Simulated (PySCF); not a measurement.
# SnSe: changing the method, part 2 of 2

PySCF 2.14.0; each run moves one setting of the base script, with the edits that it forces. Earlier steps stand in the parts before.

## Step 4: MP2 (RHF)

Edit 2 changes step after the SCF: gradient → mp2; SCF type: RKS → RHF; functional: m06l → none (Hartree–Fock).

The input, input.py:

```python
from pyscf import gto, scf, mp

mol = gto.M(
    atom='Sn 0 0 0; Se 0 0 2.465',
    basis='lanl2dz',
    ecp={'Sn': 'lanl2dz', 'Se': 'lanl2dz'},
    charge=0,
    spin=0,
    verbose=4,
)
mf = scf.RHF(mol)
mf.kernel()
mp.MP2(mf).kernel()
mf.dip_moment()
print('orbital energies (hartree):', mf.mo_energy[..., max(0, mol.nelec[1]-3):mol.nelec[0]+3].round(4))
```

Started as:

```bash
$ python input.py
```

What it wrote, shortened:

```text
[lines on the frontier levels of each cycle are left out]
[... 20 set-up lines left out, the same as in an earlier log ...]
******** <class 'pyscf.scf.hf.RHF'> ********
method = RHF
[... 14 set-up lines left out, the same as in an earlier log ...]
init E= 9.91478143480662
cycle= 1 E= -12.2419672437428  delta_E= -22.2  |g|= 0.631  |ddm|= 4.24
cycle= 2 E= -12.2821574606529  delta_E= -0.0402  |g|= 0.159  |ddm|= 0.641
cycle= 3 E= -12.2878301123672  delta_E= -0.00567  |g|= 0.117  |ddm|= 0.351
cycle= 4 E= -12.2957695900893  delta_E= -0.00794  |g|= 0.0124  |ddm|= 0.15
cycle= 5 E= -12.2959701778619  delta_E= -0.000201  |g|= 0.00454  |ddm|= 0.0395
cycle= 6 E= -12.2960170628728  delta_E= -4.69e-05  |g|= 0.000914  |ddm|= 0.0253
cycle= 7 E= -12.2960189748008  delta_E= -1.91e-06  |g|= 5.37e-05  |ddm|= 0.00606
cycle= 8 E= -12.2960189771776  delta_E= -2.38e-09  |g|= 6.39e-06  |ddm|= 0.000185
cycle= 9 E= -12.2960189772173  delta_E= -3.97e-11  |g|= 5.49e-07  |ddm|= 2.79e-05
Extra cycle  E= -12.2960189772175  delta_E= -2.2e-13  |g|= 2.27e-07  |ddm|= 1.38e-06
converged SCF energy = -12.2960189772175

******** <class 'pyscf.mp.mp2.RMP2'> ********
nocc = 5, nmo = 16
E(RMP2) = -12.3800754514414  E_corr = -0.0840564742239122
E(SCS-RMP2) = -12.3799855698517  E_corr = -0.0839665926342135
E_corr(same-spin) = -0.0195013574244013
E_corr(oppo-spin) = -0.0645551167995109
Dipole moment(X, Y, Z, Debye): -0.00000,  0.00000, -5.10666
orbital energies (hartree): [-0.338  -0.3214 -0.3214 -0.0167 -0.0167  0.0987]
```

It took 0.52 s on 1 thread, shared host.

This run: E(SCF) = -12.296019 Eh, 9 cycles, E(MP2) − E(SCF) = -0.08406 Eh, μ = 5.11 D (of the SCF density).

## Step 5: SCF alone

Edit 3 changes step after the SCF: gradient → none.

The input, input.py:

```python
from pyscf import gto, dft

mol = gto.M(
    atom='Sn 0 0 0; Se 0 0 2.465',
    basis='lanl2dz',
    ecp={'Sn': 'lanl2dz', 'Se': 'lanl2dz'},
    charge=0,
    spin=0,
    verbose=4,
)
mf = dft.RKS(mol, xc='m06l')
mf.kernel()
mf.dip_moment()
print('orbital energies (hartree):', mf.mo_energy[..., max(0, mol.nelec[1]-3):mol.nelec[0]+3].round(4))
```

Started as:

```bash
$ python input.py
```

What it wrote, shortened:

```text
[lines on the frontier levels of each cycle are left out]
[... 52 set-up lines left out, the same as in an earlier log ...]
init E= 8.92806536244799
cycle= 1 E= -11.9540045768946  delta_E= -20.9  |g|= 1.07  |ddm|= 4.32
cycle= 2 E= -11.6070438875695  delta_E= 0.347  |g|= 1.07  |ddm|= 3.21
cycle= 3 E= -12.4298526162525  delta_E= -0.823  |g|= 0.635  |ddm|= 2.74
cycle= 4 E= -12.6079192225646  delta_E= -0.178  |g|= 0.175  |ddm|= 0.531
cycle= 5 E= -12.5788302139496  delta_E= 0.0291  |g|= 0.293  |ddm|= 0.232
cycle= 6 E= -12.6111036213092  delta_E= -0.0323  |g|= 0.147  |ddm|= 0.153
cycle= 7 E= -12.6218455981341  delta_E= -0.0107  |g|= 0.0321  |ddm|= 0.13
cycle= 8 E= -12.6223590903172  delta_E= -0.000513  |g|= 0.00614  |ddm|= 0.0291
cycle= 9 E= -12.6223799913331  delta_E= -2.09e-05  |g|= 0.000519  |ddm|= 0.008
cycle= 10 E= -12.6223801602647  delta_E= -1.69e-07  |g|= 7.19e-05  |ddm|= 0.000825
cycle= 11 E= -12.6223801632255  delta_E= -2.96e-09  |g|= 1.06e-05  |ddm|= 7.7e-05
cycle= 12 E= -12.6223801632899  delta_E= -6.44e-11  |g|= 3.01e-07  |ddm|= 1.24e-05
Extra cycle  E= -12.6223801632889  delta_E= 1.06e-12  |g|= 1.41e-06  |ddm|= 1.95e-06
converged SCF energy = -12.6223801632889
Dipole moment(X, Y, Z, Debye): -0.00000,  0.00000, -3.63462
orbital energies (hartree): [-0.2399 -0.2274 -0.2274 -0.1227 -0.1227 -0.0104]
```

It took 0.9 s on 1 thread, shared host.

Result: E(SCF) = -12.622380 Eh (no change), 12 cycles, μ = 3.63 D.

## Step 6: All runs together

The summary covers parts 1 to 2.

```csv
run,E(SCF) (hartree),from base (eV),cycles,gap (eV),SCF dipole (D),after the SCF
base,-12.622380,0,12,2.85,3.63,n/a
geometry optimisation,-12.622380,0.0000,12,2.85,n/a,"bond 2.414 Å, -0.019 eV"
MP2 (RHF),-12.296019,not comparable,9,8.29,5.11,MP2 correlation -2.287 eV
SCF alone,-12.622380,0.0000,12,2.85,3.63,n/a
```

SCF columns refer to the geometry typed in the script.

Wall time on 1 thread, shared host, start-up included: base 1.2 s; geometry optimisation 3.2 s; MP2 (RHF) 0.52 s; SCF alone 0.9 s.

What this shows: Total energies from different bases, Hamiltonians or methods carry different errors, so properties are taken as differences within one set-up.
